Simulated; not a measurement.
# Te3As: one candidate structure

Where does Te3As go from the start given, anti-BiF3 (D0_3) type (Fm-3m, No. 225)?

Method: DFT PBE, scalar-relativistic, plane waves, PAW.

## (1) The starting structure

The structure is cubic, space group Fm-3m (No. 225). Conventional cell: a = 8.173 Å, b = 8.173 Å, c = 8.173 Å, α = 90.00°, β = 90.00°, γ = 90.00°. Te (site symmetry m-3m) has 8 Te at 3.54 Å as nearest neighbours. Around Te (site symmetry -43m) lie 4 Te at 3.54 Å and 4 As at 3.54 Å. Around As (site symmetry m-3m) lie 8 Te at 3.54 Å.

Coordinates:

```xyz
4
Lattice="0.0000 4.0867 4.0867 4.0867 0.0000 4.0867 4.0867 4.0867 0.0000" Properties=species:S:1:pos:R:3 pbc="T T T"
Te    4.0867    4.0867    4.0867
Te    2.0433    2.0433    2.0433
Te    6.1300    6.1300    6.1300
As    0.0000    0.0000    0.0000
```

## (2) A first look at the start

input.yaml reads:

```yaml
crystal:
  lattice:
    - [0.0, 4.0866860705, 4.0866860705]
    - [4.0866860705, 0.0, 4.0866860705]
    - [4.0866860705, 4.0866860705, 0.0]
  atoms:
    - { symbol: Te, position: [0.5, 0.5, 0.5] }
    - { symbol: Te, position: [0.25, 0.25, 0.25] }
    - { symbol: Te, position: [0.75, 0.75, 0.75] }
    - { symbol: As, position: [0.0, 0.0, 0.0] }
basis:
  ecutwfc: 420
kpoints:
  mp_grid: { grid: [4, 4, 4] }
hamiltonian:
  xc: pbe
scf:
  occupations: { method: gaussian, width: 0.1 }
  lower_state_search: "off"
output:
  forces: true
  stress: true
  eigenvalues: true
```

The run is started by

```bash
$ dft run input.yaml --threads 1 --pin off --max-ram 2560MiB --backend cpu --events-out ev --progress --plain --runs-dir out
```

The program printed, cut to the lines that bear on the results:

```text
[...]
SCF converged after 7 iterations
Free energy (F): -25793.176113 eV
[...]
E sigma→0 (E₀):  -25793.157253 eV
Entropy (-TS):   -0.037721 eV (-9.430 meV/atom)
Fermi energy:    7.470181 eV
[...]
--- Forces (eV/Å), atoms counted from 1 ---
  atom   1  Te     0.00000000     0.00000000     0.00000000
  atom   2  Te     0.00000000    -0.00000000     0.00000000
  atom   3  Te     0.00000000    -0.00000000     0.00000000
  atom   4  As     0.00000000    -0.00000000     0.00000000
[...]
--- Stress (GPa, compression-positive) ---
       -8.334993      -0.000000      -0.000000
       -0.000000      -8.334993      -0.000000
       -0.000000      -0.000000      -8.334993
  P = ⅓ Tr σ = -8.3350 GPa (-83.350 kbar)
--- Band table (eV; the first three rows and the last of 8) ---
[...]
```

Run time: 1.7 s. Hardware: 1 thread of Intel Xeon 6975P-C (Granite Rapids), shared host; peak memory 0.44 GiB.

The probe gives pressure -8.3 GPa, largest force 0.00 eV/Å, gap on this mesh none (metal). Stress or forces are large, so a loose relaxation on a coarse mesh comes first.

## (3) Rough relaxation on the coarse mesh

input.yaml: that of step 2 with these lines changed.

```diff
@@ -23 +23,6 @@
   eigenvalues: true
+relax:
+  adjacent_minimum: "off"
+  f_tol: 0.04
+  max_steps: 70
+  cell: { stress_tol: 0.4 }
```

The run is started by

```bash
$ dft run input.yaml --threads 1 --pin off --max-ram 2560MiB --backend cpu --events-out ev --progress --plain --runs-dir out
```

The program printed:

```text
Warning: RAYON_NUM_THREADS=1 ignored (pool sized by the plan → 1); use --threads N
Engine: dft, x86_64-unknown-linux-gnu
Pseudopotentials: kind: paw
Pseudopotential: Te, paw, valence charge 16, recommended cutoff 420 eV (normal), Te.paw
Pseudopotential: As, paw, valence charge 15, recommended cutoff 420 eV (normal), As.paw
Functional definition: PBE
  parameter kappa = 0.804
  parameter beta = 0.06672455060314922
  exchange = pbe_x(kappa = kappa, mu = beta*pi^2/3)
  correlation = pbe_c(beta = beta)
Crystal: 4 atoms, lattice volume = 136.504 Å³
Basis set: ecut = 420 eV, 2685 PW (Γ), exchange–correlation on 80×80×80 points (8 copies of the dense FFT grid, shifted against one another)
Bands: 38, of which v1, the nominal top of the filled ones, is band 32 counted from 1 (31 counted from 0)
Symmetry: 48 space group operations
Space group: Fm-3m (ITA 225), of the structure as read, at distance tolerance 5.1e-5 Å
k-points: 8 of 64
Non-local potential: Te, projectors of the file, l = 0: 2, l = 1: 2, l = 2: 2, l = 3: 2
Non-local potential: As, projectors of the file, l = 0: 2, l = 1: 2, l = 2: 3, l = 3: 1
PAW form: soft (Blöchl's): semilocal exchange-correlation on the pseudo side does not see the compensation charge
PAW one-centre angular grid: Te, 590 points (default); XC on 64 Gauss nodes
PAW one-centre angular grid: As, 590 points (default); XC on 64 Gauss nodes
Initial density: superposition of atomic densities (neutral atoms: chi_scale 0, normalization atom), corrected by the library's trained network
Initial wavefunctions: pseudopotential atomic-orbital guess
Functional: x = pbe(κ = 0.804, μ = 0.2195149727645171), c = pbe(β = 0.06672455060314922)
SCF iter   1: F=—  HF=-25793.178187 eV  |F-HF|=—  |Δ(HF+E_count)|=         —  Δρ=1.55e-3  dr2=1.18e-2  ethr=1.77e-3  ⟨swp⟩=9.9  Hψ=1288  notcnv=0  defer=1
preconditioner: auto → Kerker (q_TF=auto, 2.398 Å⁻¹)  [metal: Δε(μ)=0.052 eV  Ē_g=7.525 eV  σ=0.100 eV  W_gap=0.28  n_scr=26 (ndim 8)  ℏωp=15.2 eV  f_vac=0.000  D(μ)=7.61/eV (n_scr^D=64)]
SCF iter   2: F=—  HF=-25793.176425 eV  |F-HF|=—  |Δ(HF+E_count)|=   1.76e-3  Δρ=9.78e-4  dr2=4.64e-3  ethr=1.88e-5  ⟨swp⟩=2.0  Hψ=541  notcnv=0  defer=1
SCF iter   3: F=—  HF=-25793.176216 eV  |F-HF|=—  |Δ(HF+E_count)|=   2.09e-4  Δρ=3.20e-4  dr2=3.18e-4  ethr=7.37e-6  ⟨swp⟩=2.0  Hψ=551  notcnv=0  defer=1
SCF iter   4: F=—  HF=-25793.176125 eV  |F-HF|=—  |Δ(HF+E_count)|=   9.17e-5  Δρ=1.52e-4  dr2=2.22e-5  ethr=5.05e-7  ⟨swp⟩=2.9  Hψ=551  notcnv=0  defer=1
SCF iter   5: F=—  HF=-25793.176114 eV  |F-HF|=—  |Δ(HF+E_count)|=   1.04e-5  Δρ=6.16e-5  dr2=4.67e-6  ethr=3.52e-8  ⟨swp⟩=2.0  Hψ=548  notcnv=0  defer=1
SCF iter   6: F=—  HF=-25793.176114 eV  |F-HF|=—  |Δ(HF+E_count)|=   6.18e-7  Δρ=1.86e-5  dr2=3.67e-7  ethr=7.41e-9  ⟨swp⟩=2.0  Hψ=553  notcnv=0  defer=1
SCF iter   7: F=-25793.176113 eV  HF=-25793.176113 eV  |F-HF|=6.40e-8  |Δ(HF+E_count)|=   4.14e-7  Δρ=5.94e-6  dr2=3.82e-8  ethr=1.59e-10  ⟨swp⟩=8.1  Hψ=1281  notcnv=0
SCF 1 converged in 7 iterations: F = -25793.176113 eV  dr2 = 3.82e-8
relax step   1: F+E_penalty+E_count = -25793.17611311 eV  Δ(F+E_penalty+E_count) = +0.000e0 eV  max|allowed force component| = 6.505e-19 eV/Å  Δτ_max = 0.0000 Å  P = -8.335 GPa  Ω = 136.504 Å³  (7 SCF iters, dr2 threshold 1.00e-7 eV, accepted)
Crystal: 4 atoms, lattice volume = 117.497 Å³
Basis set: ecut = 420 eV, 2277 PW (Γ), exchange–correlation on 80×80×80 points (8 copies of the dense FFT grid, shifted against one another)
Initial density: handed on by an earlier stage of this run
Initial wavefunctions: those handed on with the density
iter 1 solved again at ethr=5.69e-5 eV; its pass at ethr=3.10e-3 eV (dr2=3.59e-2 eV) is discarded
SCF iter   1: F=—  HF=-25794.030864 eV  |F-HF|=—  |Δ(HF+E_count)|=         —  Δρ=3.00e-3  dr2=3.58e-2  ethr=5.69e-5  ⟨swp⟩=2.0  Hψ=1565  notcnv=0
preconditioner: auto → Resta (q_TF=auto, 2.459 Å⁻¹)  ε∞=5.1  [insulator: Δε(μ)=0.121 eV  Ē_g=8.074 eV  σ=0.100 eV  W_gap=0.56  n_scr=26 (ndim 8)  ℏωp=16.4 eV  f_vac=0.000  D(μ)=5.46/eV (n_scr^D=58)  ε∞_Penn≈5.1]
SCF iter   2: F=—  HF=-25794.027112 eV  |F-HF|=—  |Δ(HF+E_count)|=   3.75e-3  Δρ=1.70e-3  dr2=1.12e-2  ethr=5.67e-5  ⟨swp⟩=1.0  Hψ=304  notcnv=0
SCF iter   3: F=—  HF=-25794.025572 eV  |F-HF|=—  |Δ(HF+E_count)|=   1.54e-3  Δρ=2.04e-4  dr2=5.94e-5  ethr=1.78e-5  ⟨swp⟩=1.6  Hψ=312  notcnv=0
SCF iter   4: F=—  HF=-25794.025573 eV  |F-HF|=—  |Δ(HF+E_count)|=   2.54e-7  Δρ=1.17e-4  dr2=1.04e-5  ethr=9.43e-8  ⟨swp⟩=2.0  Hψ=441  notcnv=0
SCF iter   5: F=—  HF=-25794.025587 eV  |F-HF|=—  |Δ(HF+E_count)|=   1.42e-5  Δρ=2.47e-5  dr2=1.40e-6  ethr=1.65e-8  ⟨swp⟩=2.0  Hψ=400  notcnv=0
SCF iter   6: F=-25794.025587 eV  HF=-25794.025587 eV  |F-HF|=2.26e-8  |Δ(HF+E_count)|=   1.38e-7  Δρ=7.81e-6  dr2=4.18e-8  ethr=6.35e-10  ⟨swp⟩=6.9  Hψ=1181  notcnv=0
SCF 2 converged in 6 iterations: F = -25794.025587 eV  dr2 = 4.18e-8
relax step   2: F+E_penalty+E_count = -25794.02558675 eV  Δ(F+E_penalty+E_count) = -8.495e-1 eV  max|allowed force component| = 1.753e-18 eV/Å  Δτ_max = 0.0000 Å  P = -5.272 GPa  Ω = 117.497 Å³  energy of the carried Pulay correction = +2.515e-3 eV  (6 SCF iters, dr2 threshold 4.00e-7 eV, accepted)
Crystal: 4 atoms, lattice volume = 100.343 Å³
Basis set: ecut = 420 eV, 1917 PW (Γ), exchange–correlation on 80×80×80 points (8 copies of the dense FFT grid, shifted against one another)
iter 1 solved again at ethr=5.15e-5 eV; its pass at ethr=3.10e-3 eV (dr2=3.24e-2 eV) is discarded
SCF iter   1: F=—  HF=-25794.220387 eV  |F-HF|=—  |Δ(HF+E_count)|=         —  Δρ=3.43e-3  dr2=3.20e-2  ethr=5.15e-5  ⟨swp⟩=2.0  Hψ=1599  notcnv=0
preconditioner: auto → Kerker (q_TF=auto, 2.525 Å⁻¹)  [metal: Δε(μ)=0.023 eV  Ē_g=8.755 eV  σ=0.100 eV  W_gap=0.13  n_scr=26 (ndim 8)  ℏωp=17.8 eV  f_vac=0.000  D(μ)=7.04/eV (n_scr^D=64)]
SCF iter   2: F=—  HF=-25794.217131 eV  |F-HF|=—  |Δ(HF+E_count)|=   3.26e-3  Δρ=2.26e-3  dr2=1.40e-2  ethr=5.08e-5  ⟨swp⟩=1.0  Hψ=304  notcnv=0
SCF iter   3: F=—  HF=-25794.214965 eV  |F-HF|=—  |Δ(HF+E_count)|=   2.17e-3  Δρ=4.69e-4  dr2=4.94e-4  ethr=2.23e-5  ⟨swp⟩=1.5  Hψ=310  notcnv=0
SCF iter   4: F=—  HF=-25794.214788 eV  |F-HF|=—  |Δ(HF+E_count)|=   1.77e-4  Δρ=2.00e-4  dr2=1.52e-5  ethr=7.84e-7  ⟨swp⟩=2.0  Hψ=440  notcnv=0
SCF iter   5: F=—  HF=-25794.214802 eV  |F-HF|=—  |Δ(HF+E_count)|=   1.40e-5  Δρ=3.88e-5  dr2=1.64e-6  ethr=2.41e-8  ⟨swp⟩=2.0  Hψ=440  notcnv=0
SCF iter   6: F=-25794.214802 eV  HF=-25794.214802 eV  |F-HF|=1.94e-8  |Δ(HF+E_count)|=   4.40e-7  Δρ=1.08e-5  dr2=1.29e-7  ethr=6.35e-10  ⟨swp⟩=7.0  Hψ=1185  notcnv=0
SCF 3 converged in 6 iterations: F = -25794.214802 eV  dr2 = 1.29e-7
relax step   3: F+E_penalty+E_count = -25794.21480243 eV  Δ(F+E_penalty+E_count) = -1.892e-1 eV  max|allowed force component| = 3.180e-18 eV/Å  Δτ_max = 0.0000 Å  P = +3.107 GPa  Ω = 100.343 Å³  energy of the carried Pulay correction = +5.133e-3 eV  (6 SCF iters, dr2 threshold 4.00e-7 eV, accepted)
Crystal: 4 atoms, lattice volume = 106.084 Å³
Basis set: ecut = 420 eV, 2085 PW (Γ), exchange–correlation on 80×80×80 points (8 copies of the dense FFT grid, shifted against one another)
iter 1 solved again at ethr=8.35e-6 eV; its pass at ethr=3.10e-3 eV (dr2=5.26e-3 eV) is discarded
SCF iter   1: F=—  HF=-25794.255899 eV  |F-HF|=—  |Δ(HF+E_count)|=         —  Δρ=1.33e-3  dr2=5.38e-3  ethr=8.35e-6  ⟨swp⟩=2.0  Hψ=1583  notcnv=0
preconditioner: auto → Kerker (q_TF=auto, 2.501 Å⁻¹)  [metal: Δε(μ)=0.048 eV  Ē_g=8.509 eV  σ=0.100 eV  W_gap=0.26  n_scr=26 (ndim 8)  ℏωp=17.3 eV  f_vac=0.000  D(μ)=6.01/eV (n_scr^D=58)]
SCF iter   2: F=—  HF=-25794.255125 eV  |F-HF|=—  |Δ(HF+E_count)|=   7.74e-4  Δρ=6.26e-4  dr2=9.65e-4  ethr=8.35e-6  ⟨swp⟩=1.1  Hψ=306  notcnv=0
SCF iter   3: F=—  HF=-25794.255011 eV  |F-HF|=—  |Δ(HF+E_count)|=   1.14e-4  Δρ=2.61e-4  dr2=1.06e-4  ethr=1.53e-6  ⟨swp⟩=2.0  Hψ=365  notcnv=0
SCF iter   4: F=—  HF=-25794.255010 eV  |F-HF|=—  |Δ(HF+E_count)|=   1.86e-6  Δρ=1.35e-4  dr2=1.79e-5  ethr=1.68e-7  ⟨swp⟩=2.1  Hψ=440  notcnv=0
SCF iter   5: F=—  HF=-25794.255013 eV  |F-HF|=—  |Δ(HF+E_count)|=   3.97e-6  Δρ=2.24e-5  dr2=6.09e-7  ethr=2.84e-8  ⟨swp⟩=2.1  Hψ=382  notcnv=0
SCF iter   6: F=-25794.255014 eV  HF=-25794.255014 eV  |F-HF|=1.95e-8  |Δ(HF+E_count)|=   5.74e-8  Δρ=3.48e-6  dr2=2.33e-8  ethr=6.35e-10  ⟨swp⟩=6.0  Hψ=1136  notcnv=0
SCF 4 converged in 6 iterations: F = -25794.255014 eV  dr2 = 2.33e-8
relax step   4: F+E_penalty+E_count = -25794.25501353 eV  Δ(F+E_penalty+E_count) = -4.021e-2 eV  max|allowed force component| = 2.747e-18 eV/Å  Δτ_max = 0.0000 Å  P = -0.618 GPa  Ω = 106.084 Å³  energy of the carried Pulay correction = +4.216e-3 eV  (6 SCF iters, dr2 threshold 4.00e-7 eV, accepted)
Crystal: 4 atoms, lattice volume = 105.086 Å³
iter 1 solved again at ethr=4.57e-7 eV; its pass at ethr=3.10e-3 eV (dr2=2.88e-4 eV) is discarded
SCF iter   1: F=—  HF=-25794.257297 eV  |F-HF|=—  |Δ(HF+E_count)|=         —  Δρ=2.19e-4  dr2=1.44e-4  ethr=4.57e-7  ⟨swp⟩=2.8  Hψ=1457  notcnv=0
preconditioner: auto → Kerker (q_TF=auto, 2.505 Å⁻¹)  [metal: Δε(μ)=0.047 eV  Ē_g=8.549 eV  σ=0.100 eV  W_gap=0.25  n_scr=26 (ndim 8)  ℏωp=17.4 eV  f_vac=0.000  D(μ)=6.19/eV (n_scr^D=58)]
SCF iter   2: F=—  HF=-25794.257281 eV  |F-HF|=—  |Δ(HF+E_count)|=   1.56e-5  Δρ=1.43e-4  dr2=6.09e-5  ethr=2.28e-7  ⟨swp⟩=1.0  Hψ=304  notcnv=0
SCF iter   3: F=—  HF=-25794.257272 eV  |F-HF|=—  |Δ(HF+E_count)|=   8.74e-6  Δρ=3.32e-5  dr2=2.68e-6  ethr=9.66e-8  ⟨swp⟩=2.0  Hψ=393  notcnv=0
iter 4 did not close the SCF: its close was put off for the readings that it lacked (scf_convergence_deferred on its scf_iter line)
SCF iter   4: F=-25794.257271 eV  HF=-25794.257271 eV  |F-HF|=5.93e-8  |Δ(HF+E_count)|=   1.41e-6  Δρ=1.36e-5  dr2=8.64e-8  ethr=4.26e-9  ⟨swp⟩=2.0  Hψ=440  notcnv=0
iter 5 did not close the SCF: its close was put off for the readings that it lacked (scf_convergence_deferred on its scf_iter line)
SCF iter   5: F=-25794.257271 eV  HF=-25794.257271 eV  |F-HF|=1.23e-9  |Δ(HF+E_count)|=   8.00e-8  Δρ=2.46e-6  dr2=6.10e-9  ethr=1.37e-10  ⟨swp⟩=2.0  Hψ=440  notcnv=0
SCF iter   6: F=-25794.257271 eV  HF=-25794.257271 eV  |F-HF|=2.55e-10  |Δ(HF+E_count)|=   2.59e-9  Δρ=7.80e-7  dr2=8.68e-10  ethr=9.68e-12  ⟨swp⟩=1.6  Hψ=849  notcnv=0
SCF 5 converged in 6 iterations: F = -25794.257271 eV  dr2 = 8.68e-10
relax step   5: F+E_penalty+E_count = -25794.25727081 eV  Δ(F+E_penalty+E_count) = -2.257e-3 eV  max|allowed force component| = 3.831e-18 eV/Å  Δτ_max = 0.0000 Å  P = -0.051 GPa  Ω = 105.086 Å³  energy of the carried Pulay correction = +4.372e-3 eV  (6 SCF iters, dr2 threshold 4.00e-7 eV, accepted)
Basis set: ecut = 420 eV, 2085 PW (Γ), exchange–correlation on 72×72×72 points (8 copies of the dense FFT grid, shifted against one another)
Initial wavefunctions: pseudopotential atomic-orbital guess (no wavefunctions were taken with the density)
iter 1 solved again at ethr=1.00e-7 eV; its pass at ethr=3.10e-3 eV (dr2=6.32e-5 eV) is discarded
SCF iter   1: F=—  HF=-25794.253906 eV  |F-HF|=—  |Δ(HF+E_count)|=         —  Δρ=1.67e-4  dr2=4.05e-6  ethr=1.00e-7  ⟨swp⟩=3.0  Hψ=2000  notcnv=0
preconditioner: auto → Kerker (q_TF=auto, 2.505 Å⁻¹)  [metal: Δε(μ)=0.046 eV  Ē_g=8.549 eV  σ=0.100 eV  W_gap=0.25  n_scr=26 (ndim 8)  ℏωp=17.4 eV  f_vac=0.000  D(μ)=6.18/eV (n_scr^D=58)]
SCF iter   2: F=—  HF=-25794.253906 eV  |F-HF|=—  |Δ(HF+E_count)|=   3.18e-7  Δρ=8.87e-5  dr2=1.44e-6  ethr=6.43e-9  ⟨swp⟩=2.2  Hψ=552  notcnv=0
SCF iter   3: F=—  HF=-25794.253909 eV  |F-HF|=—  |Δ(HF+E_count)|=   2.78e-6  Δρ=2.51e-5  dr2=1.89e-7  ethr=2.29e-9  ⟨swp⟩=2.0  Hψ=559  notcnv=0
SCF iter   4: F=—  HF=-25794.253909 eV  |F-HF|=—  |Δ(HF+E_count)|=   1.42e-7  Δρ=5.69e-6  dr2=1.97e-8  ethr=3.00e-10  ⟨swp⟩=2.0  Hψ=439  notcnv=0
iter 5 did not close the SCF: its close was put off for the readings that it lacked (scf_convergence_deferred on its scf_iter line)
SCF iter   5: F=-25794.253909 eV  HF=-25794.253909 eV  |F-HF|=4.15e-10  |Δ(HF+E_count)|=   7.94e-9  Δρ=1.26e-6  dr2=6.34e-10  ethr=3.13e-11  ⟨swp⟩=2.0  Hψ=440  notcnv=0
SCF iter   6: F=-25794.253909 eV  HF=-25794.253909 eV  |F-HF|=7.28e-12  |Δ(HF+E_count)|=  6.26e-10  Δρ=1.12e-7  dr2=1.41e-11  ethr=1.01e-12  ⟨swp⟩=3.1  Hψ=1185  notcnv=0
SCF 6 converged in 6 iterations: F = -25794.253909 eV  dr2 = 1.41e-11
relax step   6: F+E_penalty+E_count = -25794.25390883 eV  Δ(F+E_penalty+E_count) = +3.362e-3 eV  max|allowed force component| = 1.952e-18 eV/Å  Δτ_max = 0.0000 Å  P = -0.067 GPa  Ω = 105.086 Å³  stress off target by 6.69e-2 GPa  SCF on the basis re-selected at this cell (its energy is not comparable with the rows above)  (6 SCF iters)
basis re-selected at this cell: Δ(F+E_penalty+E_count) = +3.362e-3 eV, ΔP = -0.016 GPa vs the last step (what re-selecting the basis moved, of the pressure what is left beyond the Pulay correction that the steps carried, after the strain that the cell walked since its last selection, with what the two solves' SCF thresholds leave and, on support functions, any second-order correction that the steps lacked; it is no measure of the basis error at this ecutwfc). The dense FFT grid was sized anew with the basis: this SCF ran on 36×36×36 points, the steps before it on 40×40×40, so part of this shift can come from that change (see relax.cell in the input reference). This SCF's stress stands 6.69e-2 GPa from its target on what of the cell is left free (relax.cell.stress_tol is 4.00e-1 GPa) and its largest allowed force component is 1.95e-18 eV/Å (relax.f_tol is 4.00e-2 eV/Å): within both
SCF converged after 6 iterations
Free energy (F): -25794.253909 eV
Harris-Foulkes:  -25794.253909 eV  (|F-HF|=7.28e-12)
Internal energy: -25794.222997 eV  (E = F + TS)
E sigma→0 (E₀):  -25794.238453 eV
Entropy (-TS):   -0.030912 eV (-7.728 meV/atom)
Fermi energy:    11.443079 eV
--- Per-component energies (eV) ---
  E_band       = -893.792848
  E_kinetic    = 641.597240
  E_local      = -4597.595995  (includes V_loc(G=0)·N_el)
  E_nonlocal   = -1603.006665
  E_hartree    = 2979.779621
  E_xc         = -451.253652
  E_vxc        = -390.472932  (∫ρ·V_xc dr)
  E_paw        = -15819.682737  (= ΣΔE_a)
  E_vpaw       = -903.873245  (= ΣTr[D̂ρ^β])
  E_aug_tail   = -0.000556  (compensation charges beyond the density's cutoff)
  E_ewald      = -6944.060253
  E_smearing   = -0.030912  (= −TS)
  E_closure    = -0.000000  (closes the sum)
  Σ components = -25794.253909   (vs F -25794.253909, Δ=0.00e0)
--- Forces (eV/Å), atoms counted from 1 ---
  atom   1  Te     0.00000000    -0.00000000     0.00000000
  atom   2  Te     0.00000000    -0.00000000     0.00000000
  atom   3  Te    -0.00000000     0.00000000    -0.00000000
  atom   4  As    -0.00000000     0.00000000     0.00000000
  max |Σ_I F_I| component: 3.25e-19 eV/Å
--- Stress (GPa, compression-positive) ---
       -0.066922      -0.000000      -0.000000
       -0.000000      -0.066922      -0.000000
       -0.000000      -0.000000      -0.066922
  P = ⅓ Tr σ = -0.0669 GPa (-0.669 kbar)
--- Band table (eV; the first three rows and the last of 8) ---
  k-point 0: bands = ["-26.0732", "-26.0732", "-26.0723", "-26.0723", "-26.0723", "-25.8930", "-25.8930", "-25.8849", "-25.8849", "-25.8849", "-25.8800", "-25.8800", "-25.8783", "-25.8783", "-25.8783", "-24.6939", "-24.6939", "-24.6926", "-24.6926", "-24.6926", "-2.7165", "1.2654", "1.4597", "3.1081", "7.8971", "7.8971", "7.8971", "7.9591", "7.9591", "7.9591", "8.8177", "8.8177", "8.8177", "14.4748", "14.4748", "14.8880", "14.8880", "14.8880"]
  k-point 1: bands = ["-26.0731", "-26.0731", "-26.0726", "-26.0726", "-26.0719", "-25.8913", "-25.8913", "-25.8839", "-25.8839", "-25.8833", "-25.8820", "-25.8820", "-25.8804", "-25.8788", "-25.8788", "-24.6939", "-24.6939", "-24.6926", "-24.6926", "-24.6926", "-2.2711", "0.6692", "1.2603", "2.4425", "7.0167", "7.1023", "7.1023", "8.0207", "8.0207", "9.8038", "9.8038", "10.1684", "11.4836", "12.3811", "14.2155", "14.2155", "16.0127", "16.0127"]
  k-point 2: bands = ["-26.0733", "-26.0733", "-26.0724", "-26.0724", "-26.0714", "-25.8869", "-25.8869", "-25.8866", "-25.8866", "-25.8828", "-25.8828", "-25.8827", "-25.8814", "-25.8796", "-25.8796", "-24.6939", "-24.6939", "-24.6926", "-24.6925", "-24.6925", "-1.2034", "-0.7550", "1.3676", "1.7521", "6.9531", "6.9531", "7.4911", "7.4911", "8.6826", "9.2507", "12.0301", "12.0301", "12.1859", "12.1859", "12.9438", "13.1963", "19.4014", "19.4014"]
  k-point 7: bands = ["-26.0735", "-26.0726", "-26.0724", "-26.0721", "-26.0721", "-25.8906", "-25.8906", "-25.8839", "-25.8837", "-25.8831", "-25.8831", "-25.8815", "-25.8808", "-25.8808", "-25.8779", "-24.6939", "-24.6939", "-24.6926", "-24.6926", "-24.6925", "-0.2699", "-0.0610", "-0.0610", "0.6550", "6.7339", "7.0899", "7.0899", "7.3529", "11.2764", "11.3163", "11.4372", "11.4372", "12.5503", "12.8136", "12.8136", "12.8834", "18.4457", "18.4677"]
--- Relaxed structure (5 steps of the walk, 5 accepted, 1 SCFs on fresh bases) ---
  F+E_penalty+E_count = -25794.25390883 eV   max|allowed force component| = 1.952e-18 eV/Å   (the final SCF, on the basis selected at the relaxed cell)
  cell:  # Å, volume = 105.0865 Å³
    - [-5.2609716239646963e-33, 3.745463778532436, 3.745463778532436]
    - [3.745463778532436, 2.7045279368353624e-33, 3.745463778532436]
    - [3.745463778532436, 3.745463778532436, 2.1312985831346083e-33]
  atoms:
    - { symbol: Te, position: [0.5, 0.5, 0.5] }
    - { symbol: Te, position: [0.25, 0.25, 0.25] }
    - { symbol: Te, position: [0.7499999999999999, 0.7499999999999999, 0.7499999999999999] }
    - { symbol: As, position: [2.7286488492095426e-35, -1.731065415090259e-35, -1.6285696977493474e-35] }
```

Wall time 9.6 s (1 thread of Intel Xeon 6975P-C (Granite Rapids), shared host); peak memory 0.46 GiB.

Relaxation path:

| step | energy from step 1 (eV/cell) | largest force component (eV/Å) | pressure (GPa) | volume (Å³) |
| --- | --- | --- | --- | --- |
| 1 | 0.0000 | 0.0000 | -8.33 | 136.50 |
| 2 | -0.8495 | 0.0000 | -5.27 | 117.50 |
| 3 | -1.0387 | 0.0000 | 3.11 | 100.34 |
| 4 | -1.0789 | 0.0000 | -0.62 | 106.08 |
| 5 | -1.0812 | 0.0000 | -0.05 | 105.09 |
| 6 | -1.0778 | 0.0000 | -0.07 | 105.09 |

Step 1 is the start. Step 6 repeats the geometry before it on a plane-wave basis chosen anew for that cell, so its energy need not be comparable with the rows above.

Lengths and angles in the start's conventional setting:

|  | before | after | change |
| --- | --- | --- | --- |
| a (Å) | 8.173 | 7.491 | -8.3 % |
| b (Å) | 8.173 | 7.491 | -8.3 % |
| c (Å) | 8.173 | 7.491 | -8.3 % |
| volume (Å³/atom) | 34.13 | 26.27 | -23.0 % |
| shortest distance (Å) | 3.539 | 3.244 | -8.3 % |
| space group (0.01 Å) | Fm-3m | Fm-3m | same |

Forces and stress were held to the start's 48 operations: a distortion of lower symmetry was not tested.

(Continued in part 2 of 3.)
